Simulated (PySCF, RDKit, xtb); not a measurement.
# Which structure has the formula LiSi2H4F?, part 2 of 4

Only the formula LiSi2H4F is given. Aim: find the structure of lowest free energy at 298.15 K, then its properties.

xtb, the unnamed code and PySCF; isolated molecules.

### Step 6. Relaxing the best candidates

3 candidates are relaxed at PBE0-D3(BJ)/def2-SVP (chosen among the lowest in one piece). The first, c296a:

input.py reads:

```python
from pyscf import gto, dft
from pyscf.geomopt.geometric_solver import kernel as optimise

molecule = gto.M(
    atom='''
F    0.353277  -0.741049  -1.792540
Li  -1.066754   0.113964  -0.826151
Si  -1.200220   1.494267  -2.936971
Si   0.498119   0.003076  -3.357551
H   -2.075505   1.366260  -4.137159
H   -0.600904   2.816158  -3.278768
H    0.389018  -1.227785  -4.139876
H    1.937711   0.252073  -3.291661
''',
    max_memory=3720,
    verbose=3,
    basis='def2-svp',
)

mf = dft.RKS(molecule)
mf.xc = 'pbe0'
mf = mf.density_fit(auxbasis='def2-universal-jkfit')
mf.grids.level = 3
mf.max_cycle = 100
mf.conv_tol = 1e-09
mf.disp = 'd3bj'
converged, mol_eq = optimise(mf, maxsteps=120, convergence_set='GAU')
print('converged:', converged)
print(mol_eq.tostring())

mf.reset(mol_eq)
molecule = mol_eq
mf.kernel()
if not mf.converged:
    mf = mf.newton().run(mf.mo_coeff, mf.mo_occ)
etot = mf.e_tot
print('Final energy', etot)
```

Started as:

```sh
OMP_NUM_THREADS=2 python input.py
```

Output:

```text
#|     Arguments passed to driver run_optimizer():      |#
convergence_set           GAU
maxiter                   120
----------------------------------------------------------
Custom engine selected.
Bonds will be generated from interatomic distances less than 1.20 times sum of covalent radii
24 internal coordinates being used (instead of 24 Cartesians)
Internal coordinate system (atoms numbered from 1):
Distance 1-2
Distance 1-4
Distance 2-3
Distance 3-4
Distance 3-5
Distance 3-6
Distance 4-7
Distance 4-8
Angle 2-1-4
Angle 1-2-3
Angle 2-3-4
Angle 2-3-6
Angle 4-3-5
Angle 4-3-6
Angle 5-3-6
Angle 1-4-3
Angle 1-4-7
Angle 1-4-8
Angle 3-4-8
Angle 7-4-8
Out-of-Plane 3-5-2-6
Out-of-Plane 4-3-7-8
Dihedral 4-1-2-3
Dihedral 2-1-4-3
Dihedral 2-1-4-7
Dihedral 2-1-4-8
Dihedral 1-2-3-4
Dihedral 1-2-3-5
Dihedral 1-2-3-6
Dihedral 2-3-4-1
Dihedral 2-3-4-7
Dihedral 2-3-4-8
Dihedral 5-3-4-1
Dihedral 5-3-4-7
Dihedral 5-3-4-8
Dihedral 6-3-4-1
Dihedral 6-3-4-7
Dihedral 6-3-4-8
Translation-X 1-8
Translation-Y 1-8
Translation-Z 1-8
Rotation-A 1-8
Rotation-B 1-8
Rotation-C 1-8
> ===== Optimization Info: ====
> Job type: Energy minimization
> Maximum number of optimization cycles: 120
> Initial / maximum trust radius (Angstrom): 0.100 / 0.300
> Convergence Criteria:
> Will converge when all 5 criteria are reached:
>  |Delta-E| < 1.00e-06
>  RMS-Grad  < 3.00e-04
>  Max-Grad  < 4.50e-04
>  RMS-Disp  < 1.20e-03
>  Max-Disp  < 1.80e-03
> === End Optimization Info ===

Geometry optimization cycle 1
Cartesian coordinates (Angstrom)
 Atom        New coordinates             dX        dY        dZ
   F   0.353277  -0.741049  -1.792540    0.000000  0.000000  0.000000
  Li  -1.066754   0.113964  -0.826151    0.000000 -0.000000  0.000000
  Si  -1.200220   1.494267  -2.936971    0.000000  0.000000  0.000000
  Si   0.498119   0.003076  -3.357551   -0.000000  0.000000  0.000000
   H  -2.075505   1.366260  -4.137159    0.000000 -0.000000  0.000000
   H  -0.600904   2.816158  -3.278768    0.000000  0.000000  0.000000
   H   0.389018  -1.227785  -4.139876    0.000000  0.000000  0.000000
   H   1.937711   0.252073  -3.291661    0.000000  0.000000  0.000000

WARN: Mole.unit (angstrom) is changed to Bohr

converged SCF energy = -688.183646665355
--------------- DFRKS_Scanner gradients ---------------
         x                y                z
0 F     0.0059372944     0.0015076754    -0.0131442291
1 Li    -0.0086428665     0.0035003242     0.0086205708
2 Si     0.0067629655    -0.0085035173     0.0025270184
3 Si     0.0026651494     0.0072109557    -0.0169561335
4 H     0.0063601054     0.0043108338     0.0040639478
5 H    -0.0049204844    -0.0066578429    -0.0025349038
6 H     0.0047127443     0.0078754168     0.0135843727
7 H    -0.0129689730    -0.0093433481     0.0038005010
----------------------------------------------
cycle 1: E = -688.183646665  dE = -688.184  norm(grad) = 0.0391385
Step    0 : Gradient = 1.384e-02/1.862e-02 (rms/max) Energy = -688.1836466654
Hessian Eigenvalues: 2.30024e-02 3.82840e-02 4.40126e-02 ... 1.86250e-01 2.28826e-01 3.09485e-01

Geometry optimization cycle 2
Cartesian coordinates (Angstrom)
 Atom        New coordinates             dX        dY        dZ
   F   0.351466  -0.765129  -1.728996   -0.001811 -0.024080  0.063544
  Li  -1.058462   0.107911  -0.845685    0.008292 -0.006053 -0.019534
  Si  -1.198475   1.506135  -2.956869    0.001745  0.011868 -0.019898
  Si   0.528702  -0.014860  -3.298305    0.030583 -0.017936  0.059246
   H  -2.099937   1.313047  -4.157279   -0.024432 -0.053213 -0.020120
   H  -0.582190   2.850526  -3.278353    0.018714  0.034368  0.000415
   H   0.300687  -1.197472  -4.197784   -0.088331  0.030313 -0.057908
   H   2.000915   0.285230  -3.294116    0.063204  0.033157 -0.002455
converged SCF energy = -688.189341323719
--------------- DFRKS_Scanner gradients ---------------
         x                y                z
0 F     0.0013057018    -0.0002411844    -0.0031502648
1 Li    -0.0060524622     0.0019214250     0.0067137693
2 Si     0.0028024993    -0.0081036244     0.0039900927
3 Si     0.0024078251     0.0059758845    -0.0047733301
4 H    -0.0008120765     0.0022178782    -0.0011497252
5 H    -0.0004516192     0.0008989805    -0.0024373033
6 H    -0.0014692532    -0.0015827914    -0.0002695483
7 H     0.0022687361    -0.0011624469     0.0008939543
----------------------------------------------
cycle 2: E = -688.189341324  dE = -0.00569466  norm(grad) = 0.0166346
Step    1 : Displace = 6.416e-02/1.110e-01 (rms/max) Trust = 1.000e-01 (=) Grad = 5.881e-03/9.457e-03 (rms/max) E (change) = -688.1893413237 (-5.695e-03) Quality = 1.151
Hessian Eigenvalues: 2.29961e-02 3.70083e-02 3.85427e-02 ... 1.99308e-01 2.39505e-01 3.13835e-01

Geometry optimization cycle 3
Cartesian coordinates (Angstrom)
 Atom        New coordinates             dX        dY        dZ
   F   0.351597  -0.775177  -1.702604    0.000131 -0.010049  0.026393
  Li  -1.038609   0.102540  -0.880128    0.019852 -0.005372 -0.034442
  Si  -1.197819   1.532075  -2.966075    0.000656  0.025940 -0.009206
  Si   0.510699  -0.034280  -3.275110   -0.018004 -0.019421  0.023195
   H  -2.097577   1.295568  -4.160149    0.002360 -0.017479 -0.002871
   H  -0.563234   2.873346  -3.263995    0.018957  0.022819  0.014357
   H   0.306003  -1.211048  -4.191392    0.005316 -0.013576  0.006393
   H   1.973168   0.311464  -3.299173   -0.027747  0.026234 -0.005057
converged SCF energy = -688.190746668785
--------------- DFRKS_Scanner gradients ---------------
         x                y                z
0 F     0.0005452943     0.0007298328    -0.0013678200
1 Li    -0.0034658915     0.0005174522     0.0040027326
2 Si     0.0018840890    -0.0027693073     0.0016937316
3 Si     0.0011935975     0.0001429452     0.0001917835
4 H    -0.0012766253     0.0003766632    -0.0011834867
5 H    -0.0002293464     0.0021306007    -0.0007593045
6 H    -0.0006974191    -0.0015966585    -0.0022778151
7 H     0.0020730786     0.0004268506    -0.0005296647
----------------------------------------------
cycle 3: E = -688.190746669  dE = -0.00140535  norm(grad) = 0.00824002
Step    2 : Displace = 3.052e-02/4.325e-02 (rms/max) Trust = 1.414e-01 (+) Grad = 2.913e-03/5.320e-03 (rms/max) E (change) = -688.1907466688 (-1.405e-03) Quality = 1.358
Hessian Eigenvalues: 2.31106e-02 3.22729e-02 3.84783e-02 ... 1.99648e-01 2.13927e-01 3.12557e-01

Geometry optimization cycle 4
Cartesian coordinates (Angstrom)
 Atom        New coordinates             dX        dY        dZ
   F   0.348812  -0.785090  -1.689905   -0.002785 -0.009912  0.012698
  Li  -1.013129   0.100603  -0.911236    0.025481 -0.001937 -0.031108
  Si  -1.204034   1.548136  -2.970660   -0.006215  0.016061 -0.004585
  Si   0.492664  -0.037312  -3.257380   -0.018034 -0.003032  0.017730
   H  -2.093822   1.288905  -4.161379    0.003755 -0.006662 -0.001229
   H  -0.539822   2.869612  -3.259787    0.023411 -0.003734  0.004208
   H   0.306282  -1.213577  -4.167819    0.000279 -0.002529  0.023573
   H   1.945078   0.331381  -3.286680   -0.028089  0.019918  0.012493
converged SCF energy = -688.191263767777
--------------- DFRKS_Scanner gradients ---------------
         x                y                z
0 F    -0.0003097300     0.0015247064    -0.0014583183
1 Li    -0.0006843349    -0.0005908003     0.0011331033
2 Si     0.0013233013     0.0008446049    -0.0008925321
3 Si     0.0004311098    -0.0025865687     0.0025483544
4 H    -0.0005713259    -0.0003590835    -0.0000297475
5 H    -0.0005735722     0.0006424720     0.0004142773
6 H    -0.0000323001    -0.0000670190    -0.0010388343
7 H     0.0004783768     0.0005394324    -0.0008713233
----------------------------------------------
cycle 4: E = -688.191263768  dE = -0.000517099  norm(grad) = 0.00519744
Step    3 : Displace = 2.525e-02/4.591e-02 (rms/max) Trust = 2.000e-01 (+) Grad = 1.838e-03/3.657e-03 (rms/max) E (change) = -688.1912637678 (-5.171e-04) Quality = 1.222
Hessian Eigenvalues: 2.28885e-02 3.13958e-02 3.93128e-02 ... 1.90531e-01 2.02669e-01 3.19237e-01

Geometry optimization cycle 5
Cartesian coordinates (Angstrom)
 Atom        New coordinates             dX        dY        dZ
   F   0.346185  -0.788742  -1.686815   -0.002626 -0.003652  0.003091
  Li  -1.002951   0.105774  -0.917789    0.010178  0.005171 -0.006553
  Si  -1.211912   1.550487  -2.969010   -0.007878  0.002350  0.001650
  Si   0.483617  -0.033582  -3.253403   -0.009047  0.003731  0.003977
   H  -2.093931   1.294896  -4.163991   -0.000109  0.005990 -0.002612
   H  -0.527376   2.859054  -3.262412    0.012447 -0.010557 -0.002625
   H   0.308310  -1.215293  -4.154975    0.002028 -0.001716  0.012843
   H   1.933682   0.337036  -3.271434   -0.011397  0.005654  0.015246
converged SCF energy = -688.191379621273
--------------- DFRKS_Scanner gradients ---------------
         x                y                z
0 F    -0.0002320926     0.0011340512    -0.0013057935
1 Li     0.0000231646    -0.0005809833     0.0002062486
2 Si     0.0009936800     0.0007923557    -0.0010505783
3 Si    -0.0000589002    -0.0015422230     0.0017784736
4 H    -0.0001682515    -0.0002286172     0.0003129872
5 H    -0.0005292032     0.0000167829     0.0004224693
6 H     0.0001752389     0.0002752260    -0.0000691174
7 H    -0.0001607100     0.0000659652    -0.0004572772
----------------------------------------------
cycle 5: E = -688.191379621  dE = -0.000115853  norm(grad) = 0.00356053
Step    4 : Displace = 1.148e-02/1.687e-02 (rms/max) Trust = 2.828e-01 (+) Grad = 1.259e-03/2.355e-03 (rms/max) E (change) = -688.1913796213 (-1.159e-04) Quality = 1.426
Hessian Eigenvalues: 1.98060e-02 2.70353e-02 3.77808e-02 ... 1.87940e-01 2.10670e-01 3.18784e-01

Geometry optimization cycle 6
Cartesian coordinates (Angstrom)
 Atom        New coordinates             dX        dY        dZ
   F   0.342577  -0.790761  -1.680453   -0.003608 -0.002020  0.006362
  Li  -0.997770   0.115580  -0.916288    0.005181  0.009806  0.001501
  Si  -1.220279   1.550262  -2.966068   -0.008367 -0.000225  0.002943
  Si   0.477702  -0.029860  -3.248877   -0.005915  0.003721  0.004526
   H  -2.093031   1.301958  -4.168945    0.000901  0.007063 -0.004954
   H  -0.515892   2.847208  -3.267165    0.011483 -0.011846 -0.004753
   H   0.307528  -1.214675  -4.146933   -0.000782  0.000618  0.008043
   H   1.927276   0.341413  -3.254895   -0.006406  0.004378  0.016539
converged SCF energy = -688.191427649874
--------------- DFRKS_Scanner gradients ---------------
         x                y                z
0 F    -0.0000563466     0.0003306571    -0.0004950970
1 Li     0.0001990355    -0.0002881066    -0.0001883333
2 Si     0.0004895267     0.0000265638    -0.0005507787
3 Si    -0.0001594433    -0.0000211434     0.0004930051
4 H    -0.0000046728     0.0000237466     0.0002746826
5 H    -0.0002548495    -0.0001908599     0.0001414013
6 H     0.0000455301     0.0002149739     0.0002396386
7 H    -0.0002460635    -0.0001719990    -0.0000511143
----------------------------------------------
cycle 6: E = -688.19142765  dE = -4.80286e-05  norm(grad) = 0.00131309
Step    5 : Displace = 9.645e-03/1.622e-02 (rms/max) Trust = 3.000e-01 (+) Grad = 4.642e-04/7.374e-04 (rms/max) E (change) = -688.1914276499 (-4.803e-05) Quality = 1.198
Hessian Eigenvalues: 1.67545e-02 2.58434e-02 3.72297e-02 ... 1.92241e-01 2.13806e-01 2.99378e-01

Geometry optimization cycle 7
Cartesian coordinates (Angstrom)
 Atom        New coordinates             dX        dY        dZ
   F   0.339617  -0.789774  -1.674955   -0.002960  0.000987  0.005498
  Li  -0.998788   0.122767  -0.912496   -0.001017  0.007187  0.003792
  Si  -1.223133   1.551350  -2.964430   -0.002854  0.001088  0.001638
  Si   0.475754  -0.029552  -3.245700   -0.001948  0.000309  0.003176
   H  -2.091070   1.304564  -4.171727    0.001961  0.002605 -0.002782
   H  -0.510927   2.844282  -3.269021    0.004965 -0.002926 -0.001856
   H   0.308485  -1.216122  -4.143162    0.000957 -0.001447  0.003771
   H   1.925428   0.343523  -3.248162   -0.001848  0.002109  0.006733
converged SCF energy = -688.191434613737
--------------- DFRKS_Scanner gradients ---------------
         x                y                z
0 F     0.0000166968    -0.0000257882    -0.0000046503
1 Li     0.0001057216    -0.0001194677    -0.0001645936
2 Si     0.0002023971    -0.0001868725    -0.0001230547
3 Si    -0.0001539385     0.0003722804    -0.0000789084
4 H    -0.0000122726     0.0000493156     0.0000970464
5 H    -0.0000809689    -0.0000627053     0.0000211210
6 H    -0.0000090726     0.0000155552     0.0000959292
7 H    -0.0000716796    -0.0001166920     0.0000286057
----------------------------------------------
cycle 7: E = -688.191434614  dE = -6.96386e-06  norm(grad) = 0.000604223
Step    6 : Displace = 3.267e-03/5.050e-03 (rms/max) Trust = 3.000e-01 (=) Grad = 2.136e-04/4.105e-04 (rms/max) E (change) = -688.1914346137 (-6.964e-06) Quality = 1.063
Hessian Eigenvalues: 1.30493e-02 2.51807e-02 3.82460e-02 ... 1.88777e-01 2.07611e-01 3.06216e-01

Geometry optimization cycle 8
Cartesian coordinates (Angstrom)
 Atom        New coordinates             dX        dY        dZ
   F   0.336033  -0.787304  -1.668077   -0.003585  0.002470  0.006877
  Li  -1.001357   0.130905  -0.907986   -0.002570  0.008138  0.004510
  Si  -1.224294   1.553592  -2.963571   -0.001161  0.002242  0.000859
  Si   0.474786  -0.029898  -3.240855   -0.000968 -0.000346  0.004845
   H  -2.088124   1.305933  -4.174111    0.002946  0.001369 -0.002384
   H  -0.506438   2.843373  -3.270935    0.004488 -0.000909 -0.001913
   H   0.309550  -1.217481  -4.138010    0.001065 -0.001358  0.005152
   H   1.924396   0.345049  -3.241801   -0.001032  0.001526  0.006361
converged SCF energy = -688.191436042378
--------------- DFRKS_Scanner gradients ---------------
         x                y                z
0 F     0.0000152327    -0.0001791699     0.0002699881
1 Li     0.0000309816    -0.0000266457    -0.0000943887
2 Si    -0.0000410552    -0.0001475852     0.0001203446
3 Si    -0.0000308037     0.0003085555    -0.0003287483
4 H    -0.0000196453     0.0000273743    -0.0000284765
5 H     0.0000211160     0.0000184721    -0.0000221951
6 H    -0.0000409646    -0.0000595379    -0.0000506606
7 H     0.0000464437    -0.0000115609     0.0000116067
----------------------------------------------
cycle 8: E = -688.191436042  dE = -1.42864e-06  norm(grad) = 0.000609449
Step    7 : Displace = 2.220e-03/3.013e-03 (rms/max) Trust = 3.000e-01 (=) Grad = 2.155e-04/4.519e-04 (rms/max) E (change) = -688.1914360424 (-1.429e-06) Quality = 0.462
Hessian Eigenvalues: 8.96907e-03 2.44796e-02 3.51608e-02 ... 1.86790e-01 2.11912e-01 3.53247e-01

Geometry optimization cycle 9
Cartesian coordinates (Angstrom)
 Atom        New coordinates             dX        dY        dZ
   F   0.331848  -0.783214  -1.659754   -0.004185  0.004091  0.008324
  Li  -1.004823   0.140698  -0.902909   -0.003466  0.009793  0.005076
  Si  -1.224075   1.556948  -2.963327    0.000218  0.003357  0.000244
  Si   0.474272  -0.030144  -3.234242   -0.000514 -0.000246  0.006613
   H  -2.084417   1.307067  -4.176127    0.003707  0.001135 -0.002017
   H  -0.501593   2.843763  -3.273484    0.004846  0.000390 -0.002549
   H   0.311238  -1.219260  -4.129956    0.001687 -0.001779  0.008054
   H   1.923791   0.345836  -3.233849   -0.000605  0.000787  0.007952
converged SCF energy = -688.19143580294
--------------- DFRKS_Scanner gradients ---------------
         x                y                z
0 F     0.0000112603    -0.0001967944     0.0002990027
1 Li    -0.0000206994     0.0000232569    -0.0000225739
2 Si    -0.0002143765    -0.0000242201     0.0002290708
3 Si     0.0000725682     0.0000969408    -0.0003571536
4 H    -0.0000080236    -0.0000057073    -0.0000922102
5 H     0.0000718986     0.0000512101    -0.0000242121
6 H    -0.0000329029    -0.0000682273    -0.0001245664
7 H     0.0000846969     0.0000586466    -0.0000239229
----------------------------------------------
cycle 9: E = -688.191435803  dE = 2.39438e-07  norm(grad) = 0.000648378
Step    8 : Displace = 1.626e-03/2.099e-03 (rms/max) Trust = 3.000e-01 (=) Grad = 2.292e-04/3.771e-04 (rms/max) E (change) = -688.1914358029 (+2.394e-07) Quality = -0.113
Hessian Eigenvalues: 4.47552e-03 2.28373e-02 2.84666e-02 ... 1.91227e-01 2.15241e-01 3.46235e-01

Geometry optimization cycle 10
Cartesian coordinates (Angstrom)
 Atom        New coordinates             dX        dY        dZ
   F   0.327707  -0.777755  -1.650472   -0.004142  0.005458  0.009282
  Li  -1.008716   0.151343  -0.897707   -0.003893  0.010646  0.005202
  Si  -1.222314   1.560901  -2.963751    0.001761  0.003953 -0.000424
  Si   0.474532  -0.030026  -3.226341    0.000260  0.000118  0.007901
   H  -2.080277   1.307940  -4.177606    0.004141  0.000873 -0.001479
   H  -0.496723   2.845275  -3.276682    0.004869  0.001512 -0.003198
   H   0.313050  -1.221067  -4.119623    0.001812 -0.001807  0.010333
   H   1.924106   0.345661  -3.224580    0.000315 -0.000175  0.009269
converged SCF energy = -688.191435833441
--------------- DFRKS_Scanner gradients ---------------
         x                y                z
0 F     0.0000107318    -0.0001098692     0.0001306557
1 Li    -0.0000484079     0.0000330235     0.0000391360
2 Si    -0.0002827900     0.0000956060     0.0002101933
3 Si     0.0001338801    -0.0001505687    -0.0001964486
4 H     0.0000067059    -0.0000306969    -0.0000973743
5 H     0.0000764756     0.0000428080    -0.0000030319
6 H    -0.0000117157    -0.0000276341    -0.0001354564
7 H     0.0000630610     0.0000874185    -0.0000584315
----------------------------------------------
cycle 10: E = -688.191435833  dE = -3.05012e-08  norm(grad) = 0.00054694
Step    9 : Displace = 8.893e-04/1.262e-03 (rms/max) Trust = 8.128e-04 (-) Grad = 1.934e-04/3.651e-04 (rms/max) E (change) = -688.1914358334 (-3.050e-08) Quality = 0.011
Hessian Eigenvalues: 4.47552e-03 2.28373e-02 2.84666e-02 ... 1.91227e-01 2.15241e-01 3.46235e-01
Converged! =D

converged: True
F           0.32770671       -0.77775530       -1.65047212
Li         -1.00871617        0.15134316       -0.89770734
Si         -1.22231396        1.56090138       -2.96375076
Si          0.47453180       -0.03002594       -3.22634139
H          -2.08027655        1.30793995       -4.17760630
H          -0.49672334        2.84527485       -3.27668243
H           0.31304990       -1.22106661       -4.11962291
H           1.92410633        0.34566095       -3.22457996
converged SCF energy = -688.191435833431
Final energy -688.1914358334312
```

It took 52 s on 2 threads of Intel Xeon Platinum 8259CL at 2.50GHz (Skylake/Cascade Lake), shared host; peak memory 0.81 GiB.

Energy change by step (eV): 0.0000, -0.1550, -0.1932, -0.2073, -0.2104, -0.2117, -0.2119, -0.2120, -0.2120, -0.2120.

After the run. Bond lengths: F1–Li2 1.793 Å, Li2–Si3 2.510 Å, F1–Si4 1.750 Å, Si3–Si4 2.341 Å, Si3–H5 1.508 Å, Si3–H6 1.508 Å, Si4–H7 1.498 Å, Si4–H8 1.497 Å. Some angles: F1–Li2–Si3 90.5°, Li2–F1–Si4 102.7°, Li2–Si3–Si4 69.5°, F1–Si4–Si3 97.4°, Li2–Si3–H5 128.1°, Li2–Si3–H6 127.5°, Si4–Si3–H5 102.0°, Si4–Si3–H6 101.9°, F1–Si4–H7 100.8°, F1–Si4–H8 100.8°.

### Step 7. Ranking at PBE0-D3(BJ)/def2-SVP

In the column r2SCAN-D4/def2-SVP, labels ending in r are relaxed at that level and the others are single points on GFN2-xTB geometries, so part of their difference is relaxation.

```tsv
label	spin	r2SCAN-D4/def2-SVP (kcal/mol)	PBE0-D3(BJ)/def2-SVP, relaxed (kcal/mol)	time
c296a	singlet	0.0	0.0	52 s
c296ar	singlet	9.6	14.7	74 s
c324ar	singlet	16.6	21.2	2.9 min
```

c296a: Bond lengths: F1–Li2 1.793 Å, Li2–Si3 2.510 Å, F1–Si4 1.750 Å, Si3–Si4 2.341 Å, Si3–H5 1.508 Å, Si3–H6 1.508 Å, Si4–H7 1.498 Å, Si4–H8 1.497 Å. Some angles: F1–Li2–Si3 90.5°, Li2–F1–Si4 102.7°, Li2–Si3–Si4 69.5°, F1–Si4–Si3 97.4°, Li2–Si3–H5 128.1°, Li2–Si3–H6 127.5°, Si4–Si3–H5 102.0°, Si4–Si3–H6 101.9°, F1–Si4–H7 100.8°, F1–Si4–H8 100.8°.

c296ar: Bond lengths: Li2–Si3 2.472 Å, F1–Si4 1.640 Å, Si3–Si4 2.326 Å, Si3–H5 1.510 Å, Si3–H6 1.510 Å, Si4–H7 1.503 Å, Si4–H8 1.503 Å. Some angles: Li2–Si3–Si4 110.3°, F1–Si4–Si3 117.0°, Li2–Si3–H5 116.5°, Li2–Si3–H6 116.3°, Si4–Si3–H5 104.1°, Si4–Si3–H6 104.1°, F1–Si4–H7 105.9°, F1–Si4–H8 106.0°, Si3–Si4–H7 110.5°, Si3–Si4–H8 110.5°.

c324ar: Bond lengths: F1–Si3 1.664 Å, Li2–Si3 2.487 Å, Si3–Si4 2.360 Å, Si3–H5 1.515 Å, Si4–H6 1.506 Å, Si4–H7 1.503 Å, Si4–H8 1.501 Å. Some angles: F1–Si3–Li2 113.2°, F1–Si3–Si4 105.7°, Li2–Si3–Si4 113.4°, F1–Si3–H5 104.7°, Li2–Si3–H5 118.3°, Si4–Si3–H5 100.0°, Si3–Si4–H6 107.4°, Si3–Si4–H7 112.1°, Si3–Si4–H8 117.0°, H6–Si4–H7 105.9°.

(Part 2 of 4 ends here.)
